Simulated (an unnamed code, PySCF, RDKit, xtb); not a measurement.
# Which structure has the formula Si2NH3F2?

Task: start from the formula Si2NH3F2, draw up candidate structures, narrow them down in stages, and characterise the one that lies lowest at 400 K.

The funnel: GFN2-xTB relaxations, single points with a density functional, relaxations at PBE0-D3(BJ)/def2-SVP, harmonic vibrations, and a last energy at a higher level. All values are calculated.

7 further runs of the same task are left out: 7 set aside as unsound or not needed.

## (1) Candidates

All bonding patterns within simple valence rules are listed by program: one Lewis structure each, at most two rings and one unusual centre or charged pair. O–O, O–halogen and N–halogen bonds and N–N–N chains are not drawn. That gives 31 candidates.

c043 F[Si]1(F)N[SiH2]1; c045 F[Si](F)=[NH+][SiH2-]; c107 F[Si@@H]1N[Si@@H]1F; c135 [NH3+][Si-]=[Si](F)F; c145 N[Si@H](F)[Si]F; c171 [NH3+][Si-](F)#[Si]F; c178 N/[Si](F)=[SiH]\F; c237 N=[Si@H-](F)[SiH+]F; c267 F[Si@H]1N[Si@@H]1F; c271 N[SiH]=[Si](F)F; c296 N[Si][SiH](F)F; c380 F[Si]1(F)[NH2+][SiH-]1; c381 N=[SiH][SiH](F)F; c411 N/[Si](F)=[SiH]/F; c431 F[SiH](F)N[SiH] (triplet); c468 N[Si](F)(F)[SiH]; c489 F[SiH](F)N[SiH]; c582 F[Si]N[SiH2]F (triplet); c586 N[Si][SiH](F)F (triplet); c590 N[Si@H](F)[Si]F (triplet); c593 F/[SiH]=N/[SiH2]F; c606 F[Si]N[SiH2]F; c734 N=[Si](F)[SiH2]F; c736 N=[Si-](F)(F)[SiH2+]; c775 F/[SiH]=[NH+]/[SiH-]F; c793 F[Si-]1[NH2+][Si@@H]1F; c798 F[Si](F)=N[SiH3]; c826 N[Si](F)(F)[SiH] (triplet); c870 F[SiH](F)N=[SiH2]; c887 F/[SiH]=[NH+]\[SiH-]F; c891 F/[SiH]=N\[SiH2]F.

Candidates are built by distance geometry, with a force field where one applies, in up to four conformers (letters a to d). 7 starts with atoms placed at random are added, to find patterns that the rules miss.

## (2) Search with GFN2-xTB

All 69 starts are relaxed the same way. One of them, c590c (enumerated, embedded by distance geometry and MMFF94), in full:

start.xyz reads:

```xyz
8
c590c
F     -0.900290     0.398688    -2.980487
F      2.852677    -1.279818    -1.520242
N     -0.622147    -1.104991    -0.849717
Si     0.016479     0.210689    -1.692109
Si     2.203332    -0.168571    -2.426115
H      0.090113    -1.399132    -0.151196
H     -0.799393    -1.845186    -1.442421
H     -0.051429     1.414189    -0.877120
```

Launch:

```bash
$ xtb start.xyz --gfn 2 --opt --uhf 2
```

Output, cut to the lines that bear on the results:

```text
* xtb version 6.7.1
[...]
          :  # basis functions                  35          :
[...]
          :  # electrons                        30          :
[...]
          :  Hamiltonian                  GFN2-xTB          :
[...]
          :  net charge                          0          :
          :  unpaired electrons                  2          :
[...]
   *** convergence criteria satisfied after 13 iterations ***
[...]
   *** GEOMETRY OPTIMIZATION CONVERGED AFTER 21 ITERATIONS ***
[...]
   *** convergence criteria satisfied after 3 iterations ***
[...]
         ::                     SUMMARY                     ::
         :::::::::::::::::::::::::::::::::::::::::::::::::::::
         :: total energy             -17.411332340811 Eh    ::
         :: gradient norm              0.000529380574 Eh/a0 ::
         :: HOMO-LUMO gap              1.988824415048 eV    ::
         ::.................................................::
         :: SCC energy               -17.503505791178 Eh    ::
         :: -> isotropic ES            0.051586801632 Eh    ::
         :: -> anisotropic ES         -0.003763502440 Eh    ::
         :: -> anisotropic XC         -0.005854390276 Eh    ::
         :: -> dispersion             -0.004782317799 Eh    ::
         :: repulsion energy           0.092173450368 Eh    ::
         :: add. restraining           0.000000000000 Eh    ::
         :: total charge               0.000000000000 e     ::
         :::::::::::::::::::::::::::::::::::::::::::::::::::::
[...]
        16        1.0000           -0.2643752              -7.1940 (HOMO)
        17                         -0.1912872              -5.2052 (LUMO)
[...]
          | TOTAL ENERGY              -17.411332340811 Eh   |
          | GRADIENT NORM               0.000529380574 Eh/α |
          | HOMO-LUMO GAP               1.988824415048 eV   |
           -------------------------------------------------
[...]
```

Hardware: 1 thread of Intel Xeon Platinum 8375C at 2.90GHz (Ice Lake), shared host.

## (3) Distinct minima at GFN2-xTB

68 of the 69 relaxations converged; 21 ended on a minimum already found. 47 distinct structures remain, the lowest 22 here:

| label | start | SMILES after | spin | energy (kcal/mol) | note |
| --- | --- | --- | --- | --- | --- |
| c870c | drawn | F[SiH](F)N=[SiH2] | singlet | 0.0 |  |
| c870b | drawn | F[SiH](F)N=[SiH2] | singlet | 0.5 |  |
| c870a | drawn | F[SiH](F)N=[SiH2] | singlet | 0.9 |  |
| c593a | drawn | F/[SiH]=N/[SiH2]F | singlet | 1.9 |  |
| c891a | drawn | F/[SiH]=N\[SiH2]F | singlet | 1.9 |  |
| c593b | drawn | F/[SiH]=N/[SiH2]F | singlet | 3.8 |  |
| c891b | drawn | F/[SiH]=N\[SiH2]F | singlet | 3.8 |  |
| c775a | drawn | F[Si]N[SiH2]F | singlet | 14.4 | bonds changed |
| c606a | drawn | F[Si]N[SiH2]F | singlet | 15.0 |  |
| c606b | drawn and random | F[Si]N[SiH2]F | singlet | 15.0 |  |
| c798a | drawn and random | F[Si](F)=N[SiH3] | singlet | 17.6 |  |
| c489a | drawn | F[SiH](F)N[SiH] | singlet | 24.3 |  |
| c489b | drawn | F[SiH](F)N[SiH] | singlet | 25.0 |  |
| c381a | drawn | N=[SiH][SiH](F)F | singlet | 25.4 |  |
| c381c | drawn | N=[SiH][SiH](F)F | singlet | 27.4 |  |
| c381b | drawn | N=[SiH][SiH](F)F | singlet | 28.4 |  |
| c734c | drawn | N=[Si](F)[SiH2]F | singlet | 29.1 |  |
| c734b | drawn | N=[Si](F)[SiH2]F | singlet | 29.3 |  |
| c734a | drawn | N=[Si](F)[SiH2]F | singlet | 30.7 |  |
| c296c | drawn | N[Si][SiH](F)F | singlet | 35.6 |  |
| c237a | drawn | F[Si@H]1N[Si@@H]1F | singlet | 36.5 | bonds changed |
| c237b | drawn | F[Si@@H]1N[Si@@H]1F | singlet | 38.4 | bonds changed |

GFN2-xTB has no spin polarisation, so it can't rank spin states and is rough for open shells.

## (4) Single points on the low minima

A choice of the minima (the low ones first, few conformers of a pattern, up to a cap) and the lowest that fell apart get a single point at r2SCAN-D4/def2-SVP on the tight-binding geometry, and one at HF/STO-3G for comparison. The lowest singlets are also tried as triplets at the same geometry (label ending in t). Within 25 kcal/mol but not screened, among others: c870a, c606b. The first, c870c:

input.yaml reads:

```yaml
crystal:
  periodic: [false, false, false]
  atoms:
    - {symbol: F, position_ang: [-0.213327, -1.702583, -0.532870]}
    - {symbol: F, position_ang: [1.700186, -0.646217, 0.623371]}
    - {symbol: "N", position_ang: [-0.773715, 0.490287, 0.994817]}
    - {symbol: Si, position_ang: [0.134491, -0.933696, 0.832614]}
    - {symbol: Si, position_ang: [-1.098656, 1.958755, 0.404320]}
    - {symbol: H, position_ang: [-0.016839, -1.853539, 1.930040]}
    - {symbol: H, position_ang: [-2.144621, 2.693165, 1.100203]}
    - {symbol: H, position_ang: [-0.532226, 2.718536, -0.710432]}
basis:
  gaussian: {orbitals: def2-SVP}
hamiltonian: {xc: {name: r2SCAN}, dispersion: d4}
scf: {lower_state_search: off}
output: {orbitals: {seedname: orbitals}}
```

Launch:

```bash
$ dft run input.yaml --threads 1 --pin off --max-ram 2610MiB --events-out events.jsonl --progress --plain --runs-dir runs
```

Output, cut to the lines that bear on the results:

```text
Warning: RAYON_NUM_THREADS=1 ignored (pool sized by the plan → 1); use --threads N
Functional definition: r2SCAN
  name "r2SCAN"
[...]
1034 factors; their error is unknown
[...]
mean field -22715.92882079 eV, -834.7949867543 hartree, gradient 3.1e-6 eV, S^2 0.000000; 0 other end points of the search recorded, 0 dependent functions left out
reference -22715.92883052 eV, -834.7949871120 hartree; 28, 28 occupied and 65, 65 virtual orbitals, 1034 factors
Total energy: -22715.97446762 eV, -834.7966642446 hartree
Checks for a lower state left out: stability, starts, cluster_reference, orbital_swaps, neighbouring_geometries, increment
```

Wall time 2 s (1 thread of Intel Xeon Platinum 8375C at 2.90GHz (Ice Lake), shared host).

Relative energies in kcal/mol, each column from its lowest structure that stays in one piece:

| label | SMILES | spin | GFN2-xTB | HF/STO-3G | r2SCAN-D4/def2-SVP |
| --- | --- | --- | --- | --- | --- |
| c775a | F[Si]N[SiH2]F | singlet | 14.4 | 0.0 | 0.0 |
| c606a | F[Si]N[SiH2]F | singlet | 15.0 | 0.5 | 1.6 |
| c489b | F[SiH](F)N[SiH] | singlet | 25.0 | 13.7 | 6.5 |
| c489a | F[SiH](F)N[SiH] | singlet | 24.3 | 13.6 | 8.0 |
| c870b | F[SiH](F)N=[SiH2] | singlet | 0.5 | 52.9 | 10.7 |
| c870c | F[SiH](F)N=[SiH2] | singlet | 0.0 | 53.1 | 11.2 |
| c891b | F/[SiH]=N\[SiH2]F | singlet | 3.8 | 58.7 | 14.9 |
| c593a | F/[SiH]=N/[SiH2]F | singlet | 1.9 | 57.7 | 16.4 |
| c891a | F/[SiH]=N\[SiH2]F | singlet | 1.9 | 58.6 | 16.7 |
| c593b | F/[SiH]=N/[SiH2]F | singlet | 3.8 | 60.0 | 17.1 |
| c798a | F[Si](F)=N[SiH3] | singlet | 17.6 | 59.7 | 24.1 |
| c489bt | F[SiH](F)N[SiH] | triplet | – | – | 48.2 |
| c775at | F[Si]N[SiH2]F | triplet | – | – | 67.3 |
| c829 | F[SiH3].N#[Si]F | singlet | 59.2 | 159.7 | 119.7 |

Measured from c775a, GFN2-xTB misplaces c891a by 29 kcal/mol against r2SCAN-D4/def2-SVP, so minima dropped on its energies alone could hide the lowest isomer.

## (5) Third filter: density-functional geometries

6 candidates are relaxed at PBE0-D3(BJ)/def2-SVP (chosen among the lowest in one piece). The first, c775a:

input.yaml reads:

```yaml
basis:
  gaussian: {orbitals: def2-SVP}
crystal:
  periodic: [false, false, false]
  atoms:
    - {symbol: F, position_ang: [-3.138755, -1.234973, 0.376399]}
    - {symbol: F, position_ang: [0.644519, 1.116944, -0.568662]}
    - {symbol: N, position_ang: [-1.846250, 0.868328, -0.475077]}
    - {symbol: Si, position_ang: [-1.623137, -0.728119, 0.161304]}
    - {symbol: Si, position_ang: [-0.667031, 2.039016, -0.927684]}
    - {symbol: H, position_ang: [-1.019947, -0.706136, 1.483291]}
    - {symbol: H, position_ang: [-2.809823, 1.144471, -0.591070]}
    - {symbol: H, position_ang: [-1.036966, -1.627898, -0.817493]}
hamiltonian: {xc: pbe0, dispersion: d3bj}
scf: {lower_state_search: "off"}
relax: {f_tol: 0.003}
```

Launch:

```bash
$ dft run input.yaml --threads 1 --pin off --max-ram 2610MiB --events-out events.jsonl --progress --plain --runs-dir runs
```

Output, cut to the lines that bear on the results:

```text
Warning: RAYON_NUM_THREADS=1 ignored (pool sized by the plan → 1); use --threads N
[...]
Functional definition: PBE0
  name "PBE0"
[...]
944 factors; integrals over basis functions are off by at most 4.7e-4 eV
[...]
mean field -22707.39837540 eV, -834.4814986687 hartree, gradient 3.7e-6 eV, S^2 0.000000; 0 other end points of the search recorded, 0 dependent functions left out
[...]
Atom 4 at    -0.641194     2.019099    -0.929832 Å, force     0.000061    -0.000387     0.000058 eV/Å
Atom 5 at    -0.954475    -0.678993     1.465284 Å, force    -0.000236     0.000919     0.000230 eV/Å
Atom 6 at    -2.861823     1.200125    -0.603748 Å, force     0.000622     0.000380     0.000013 eV/Å
Atom 7 at    -0.960975    -1.589122    -0.819509 Å, force     0.000067     0.000666    -0.000789 eV/Å
Dipole moment:    -0.168925     0.169528    -0.067988 e Å
Checks for a lower state left out: stability, starts, cluster_reference, orbital_swaps, neighbouring_geometries, increment
```

Wall time 20 s (1 thread of Intel Xeon Platinum 8375C at 2.90GHz (Ice Lake), shared host).

Energy change by step (eV): 0.0000, -0.0596, -0.0650, -0.0664, -0.0673, -0.0678, -0.0679, -0.0679.

After the run. Bond lengths: F1–Si4 1.626 Å, N3–Si4 1.755 Å, F2–Si5 1.659 Å, N3–Si5 1.725 Å, Si4–H6 1.484 Å, N3–H7 1.019 Å, Si4–H8 1.484 Å. Angles: F1–Si4–N3 104.9°, Si4–N3–Si5 125.6°, F2–Si5–N3 94.9°, F1–Si4–H6 107.8°, F1–Si4–H8 107.7°, N3–Si4–H6 112.0°, N3–Si4–H8 112.0°, Si4–N3–H7 115.6°, Si5–N3–H7 118.8°, H6–Si4–H8 111.9°.

## (6) Ranking at PBE0-D3(BJ)/def2-SVP

| label | spin | r2SCAN-D4/def2-SVP (kcal/mol) | PBE0-D3(BJ)/def2-SVP, relaxed (kcal/mol) | time | note |
| --- | --- | --- | --- | --- | --- |
| c606a | singlet | 1.6 | 0.0 | 90 s |  |
| c775a | singlet | 0.0 | 0.9 | 20 s |  |
| c489b | singlet | 6.5 | 7.6 | 34 s |  |
| c489a | singlet | 8.0 | 7.6 | 99 s | same minimum as c489b |
| c870b | singlet | 10.7 | 14.4 | 47 s |  |
| c870c | singlet | 11.2 | 14.4 | 65 s | same minimum as c870b |

c606a: Bond lengths: F1–Si4 1.644 Å, N3–Si4 1.739 Å, F2–Si5 1.624 Å, N3–Si5 1.735 Å, N3–H6 1.022 Å, Si5–H7 1.485 Å, Si5–H8 1.484 Å. Angles: F1–Si4–N3 97.9°, Si4–N3–Si5 126.7°, F2–Si5–N3 110.8°, Si4–N3–H6 116.1°, Si5–N3–H6 117.2°, F2–Si5–H7 106.5°, F2–Si5–H8 108.2°, N3–Si5–H7 110.6°, N3–Si5–H8 107.3°, H7–Si5–H8 113.5°.

c775a: Bond lengths: F1–Si4 1.626 Å, N3–Si4 1.755 Å, F2–Si5 1.659 Å, N3–Si5 1.725 Å, Si4–H6 1.484 Å, N3–H7 1.019 Å, Si4–H8 1.484 Å. Angles: F1–Si4–N3 104.9°, Si4–N3–Si5 125.6°, F2–Si5–N3 94.9°, F1–Si4–H6 107.8°, F1–Si4–H8 107.7°, N3–Si4–H6 112.0°, N3–Si4–H8 112.0°, Si4–N3–H7 115.6°, Si5–N3–H7 118.8°, H6–Si4–H8 111.9°.

c489b: Bond lengths: F1–Si4 1.607 Å, F2–Si4 1.611 Å, N3–Si4 1.724 Å, N3–Si5 1.755 Å, Si4–H6 1.475 Å, N3–H7 1.019 Å, Si5–H8 1.540 Å. Angles: F1–Si4–F2 107.4°, F1–Si4–N3 107.4°, F2–Si4–N3 110.5°, Si4–N3–Si5 127.3°, F1–Si4–H6 110.0°, F2–Si4–H6 107.3°, N3–Si4–H6 114.1°, Si4–N3–H7 114.7°, Si5–N3–H7 118.0°, N3–Si5–H8 93.6°.

c489a: Bond lengths: F1–Si4 1.611 Å, F2–Si4 1.607 Å, N3–Si4 1.724 Å, N3–Si5 1.755 Å, Si4–H6 1.475 Å, N3–H7 1.019 Å, Si5–H8 1.540 Å. Angles: F1–Si4–F2 107.4°, F1–Si4–N3 110.5°, F2–Si4–N3 107.4°, Si4–N3–Si5 127.3°, F1–Si4–H6 107.3°, F2–Si4–H6 110.0°, N3–Si4–H6 114.1°, Si4–N3–H7 114.7°, Si5–N3–H7 118.0°, N3–Si5–H8 93.7°.

## (7) Vibrations and thermal terms

The lowest few in one piece go on as finalists (c870b drops out). Harmonic vibrations at PBE0-D3(BJ)/def2-SVP test each finalist and give the zero-point energy and the thermal terms. The first, c606a:

input.yaml reads:

```yaml
crystal:
  periodic: [false, false, false]
  atoms:
    - {symbol: F, position_ang: [-1.680216, -1.495890, 4.285979]}
    - {symbol: F, position_ang: [2.410631, -0.342645, 1.463077]}
    - {symbol: "N", position_ang: [-0.107688, -0.395902, 2.604774]}
    - {symbol: Si, position_ang: [-1.183935, -1.755697, 2.740620]}
    - {symbol: Si, position_ang: [0.849609, 0.034689, 1.222901]}
    - {symbol: H, position_ang: [-0.020800, 0.193819, 3.435064]}
    - {symbol: H, position_ang: [0.801317, 1.500195, 0.990555]}
    - {symbol: H, position_ang: [0.350982, -0.762717, 0.074669]}
basis:
  gaussian:
    orbitals: def2-SVP
scf:
  lower_state_search: "off"
phonons: {}
hamiltonian:
  xc: {name: PBE0}
  dispersion: d3bj
```

Launch:

```bash
$ dft run input.yaml --threads 1 --pin off --max-ram 2610MiB --events-out events.jsonl --progress --plain --runs-dir runs
```

Output, cut to the lines that bear on the results:

```text
Warning: RAYON_NUM_THREADS=1 ignored (pool sized by the plan → 1); use --threads N
[... 2 set-up lines as earlier in the session ...]
[...]
945 factors; integrals over basis functions are off by at most 3.8e-4 eV
[...]
mean field -22707.51072271 eV, -834.4856273561 hartree, gradient 2.2e-6 eV, S^2 0.000000; 0 other end points of the search recorded, 0 dependent functions left out
[...]
Atom 6 at     0.801317     1.500195     0.990555 Å, force     0.000163    -0.000264     0.000047 eV/Å
Atom 7 at     0.350982    -0.762717     0.074669 Å, force    -0.000305     0.000072    -0.000505 eV/Å
Dipole moment:    -0.089137     0.267485    -0.088796 e Å
Vibrations: 81.15 87.52 149.50 266.72 321.42 584.68 629.89 760.60 804.79 839.81 873.76 925.15 940.79 966.98 1141.64 2284.10 2292.58 3560.75 cm⁻¹, zero-point energy 1.085595 eV
Checks for a lower state left out: stability, starts, cluster_reference, orbital_swaps, neighbouring_geometries, increment
```

Run time: 2 min. Hardware: 1 thread of Intel Xeon Platinum 8375C at 2.90GHz (Ice Lake), shared host.

## (8) Zero-point energy and free-energy terms

At 400 K and 1 atm, ideal gas, rigid rotor and harmonic oscillator:

| label | SMILES | spin | point group | lowest mode (cm⁻¹) | zero-point (kcal/mol) | G − E (kcal/mol) |
| --- | --- | --- | --- | --- | --- | --- |
| c606a | F[Si]N[SiH2]F | singlet | C1 | 81 | 25.0 | -4.2 |
| c775a | F[Si]N[SiH2]F | singlet | Cs | 58 | 25.0 | -3.7 |
| c489b | F[SiH](F)N[SiH] | singlet | C1 | 35 | 24.7 | -4.7 |

Chiral structures get −RT ln 2 for their mirror image.

## (9) The final energy

Each finalist gets a single point at CCSD(T)/def2-SVP + MP2/def2-TZVPP - MP2/def2-SVP.

c606a, CCSD(T)/def2-SVP:

input.yaml reads:

```yaml
crystal:
  periodic: [false, false, false]
  atoms:
    - symbol: F
      position_ang: [-1.680216, -1.495890, 4.285979]
    - symbol: F
      position_ang: [2.410631, -0.342645, 1.463077]
    - symbol: "N"
      position_ang: [-0.107688, -0.395902, 2.604774]
    - symbol: Si
      position_ang: [-1.183935, -1.755697, 2.740620]
    - symbol: Si
      position_ang: [0.849609, 0.034689, 1.222901]
    - symbol: H
      position_ang: [-0.020800, 0.193819, 3.435064]
    - symbol: H
      position_ang: [0.801317, 1.500195, 0.990555]
    - symbol: H
      position_ang: [0.350982, -0.762717, 0.074669]
basis:
  gaussian:
    orbitals: def2-SVP
correlation:
  method: ccsd_t
  frozen_orbitals: {"N": 1, Si: 5, F: 1, H: 0}
```

Launch:

```bash
$ dft run input.yaml --threads 1 --pin off --max-ram 2610MiB --events-out events.jsonl --progress --plain --runs-dir runs
```

Output, cut to the lines that bear on the results:

```text
Warning: RAYON_NUM_THREADS=1 ignored (pool sized by the plan → 1); use --threads N
Functional definition: HF
  name "HF"
[...]
886 factors; integrals over basis functions are off by at most 1.1e-3 eV
[...]
mean field -22658.97126058 eV, -832.7018350239 hartree, gradient 9.7e-6 eV, S^2 0.000000; 0 other end points of the search recorded, 0 dependent functions left out
13 core orbitals not correlated: weight in the atoms' cores, before any rotation towards them, 1.000 or more for the frozen orbitals, at most 0.000 for the correlated occupied ones
reference -22658.97126058 eV, -832.7018350239 hartree; 15, 15 occupied and 65, 65 virtual orbitals, 886 factors
second order -19.34315772 eV of doubles, -0.00000000 eV of singles
cycle   1  -19.66290806 eV  change   -3.2e-1 eV  update   1.1e-1
[...]
cycle   9  -20.30220896 eV  change   -9.8e-6 eV  update   3.6e-5
perturbative correction -0.44103745 eV, -0.0162078275 hartree
Total energy: -22679.71450699 eV, -833.4641352692 hartree
```

It took 7.2 s on 1 thread of Intel Xeon Platinum 8375C at 2.90GHz (Ice Lake), shared host.

## (10) c606a at MP2/def2-TZVPP

input.yaml reads:

```yaml
crystal:
  periodic: [false, false, false]
  atoms:
    - {symbol: F, position_ang: [-1.680216, -1.495890, 4.285979]}
    - {symbol: F, position_ang: [2.410631, -0.342645, 1.463077]}
    - {symbol: "N", position_ang: [-0.107688, -0.395902, 2.604774]}
    - {symbol: Si, position_ang: [-1.183935, -1.755697, 2.740620]}
    - {symbol: Si, position_ang: [0.849609, 0.034689, 1.222901]}
    - {symbol: H, position_ang: [-0.020800, 0.193819, 3.435064]}
    - {symbol: H, position_ang: [0.801317, 1.500195, 0.990555]}
    - {symbol: H, position_ang: [0.350982, -0.762717, 0.074669]}
basis:
  gaussian:
    orbitals: def2-TZVPP
correlation:
  method: mp2
  frozen_orbitals: {"N": 1, Si: 5, F: 1, H: 0}
```

Launch:

```bash
$ dft run input.yaml --threads 1 --pin off --max-ram 2610MiB --events-out events.jsonl --progress --plain --runs-dir runs
```

Output, cut to the lines that bear on the results:

```text
Warning: RAYON_NUM_THREADS=1 ignored (pool sized by the plan → 1); use --threads N
[... 2 set-up lines as earlier in the session ...]
[...]
1330 factors; integrals over basis functions are off by at most 1.4e-3 eV
[...]
mean field -22673.75216546 eV, -833.2450232595 hartree, gradient 5.4e-6 eV, S^2 0.000000; 0 other end points of the search recorded, 0 dependent functions left out
13 core orbitals not correlated: weight in the atoms' cores, before any rotation towards them, 1.000 or more for the frozen orbitals, at most 0.000 for the correlated occupied ones
reference -22673.75216546 eV, -833.2450232595 hartree; 15, 15 occupied and 191, 191 virtual orbitals, 1330 factors
second order -25.22700889 eV of doubles, -0.00000000 eV of singles
Total energy: -22698.97917435 eV, -834.1720987368 hartree
```

Wall time 6.6 s (1 thread of Intel Xeon Platinum 8375C at 2.90GHz (Ice Lake), shared host).

## (11) c775a at CCSD(T)/def2-SVP

input.yaml reads:

```yaml
crystal:
  periodic: [false, false, false]
  atoms:
    - {symbol: F, position_ang: [-3.143551, -1.288408, 0.390370]}
    - {symbol: F, position_ang: [0.600675, 0.996773, -0.524194]}
    - {symbol: N, position_ang: [-1.890489, 0.913458, -0.489845]}
    - {symbol: Si, position_ang: [-1.645558, -0.701298, 0.152482]}
    - {symbol: Si, position_ang: [-0.641194, 2.019099, -0.929832]}
    - {symbol: H, position_ang: [-0.954475, -0.678993, 1.465284]}
    - {symbol: H, position_ang: [-2.861823, 1.200125, -0.603748]}
    - {symbol: H, position_ang: [-0.960975, -1.589122, -0.819509]}
basis:
  gaussian:
    orbitals: def2-SVP
correlation:
  method: ccsd_t
  frozen_orbitals: {"N": 1, Si: 5, F: 1, H: 0}
```

Launch:

```bash
$ dft run input.yaml --threads 1 --pin off --max-ram 2610MiB --events-out events.jsonl --progress --plain --runs-dir runs
```

Output, cut to the lines that bear on the results:

```text
Warning: RAYON_NUM_THREADS=1 ignored (pool sized by the plan → 1); use --threads N
[... 2 set-up lines as earlier in the session ...]
[...]
885 factors; integrals over basis functions are off by at most 1.1e-3 eV
[...]
mean field -22658.95672290 eV, -832.7013007741 hartree, gradient 2.6e-6 eV, S^2 0.000000; 0 other end points of the search recorded, 0 dependent functions left out
13 core orbitals not correlated: weight in the atoms' cores, before any rotation towards them, 1.000 or more for the frozen orbitals, at most 0.000 for the correlated occupied ones
reference -22658.95672290 eV, -832.7013007741 hartree; 15, 15 occupied and 65, 65 virtual orbitals, 885 factors
second order -19.31826783 eV of doubles, -0.00000000 eV of singles
cycle   1  -19.65051625 eV  change   -3.3e-1 eV  update   1.1e-1
[...]
cycle  10  -20.28901964 eV  change   -2.5e-5 eV  update   1.6e-5
perturbative correction -0.43771693 eV, -0.0160858005 hartree
Total energy: -22679.68345947 eV, -833.4629942940 hartree
```

Wall time 7.8 s (1 thread of Intel Xeon Platinum 8375C at 2.90GHz (Ice Lake), shared host).

For c489b the log finds that unrestricted Hartree-Fock orbitals lie lower, a sign to watch the closed-shell reference there.

[end of part 1 of 2]
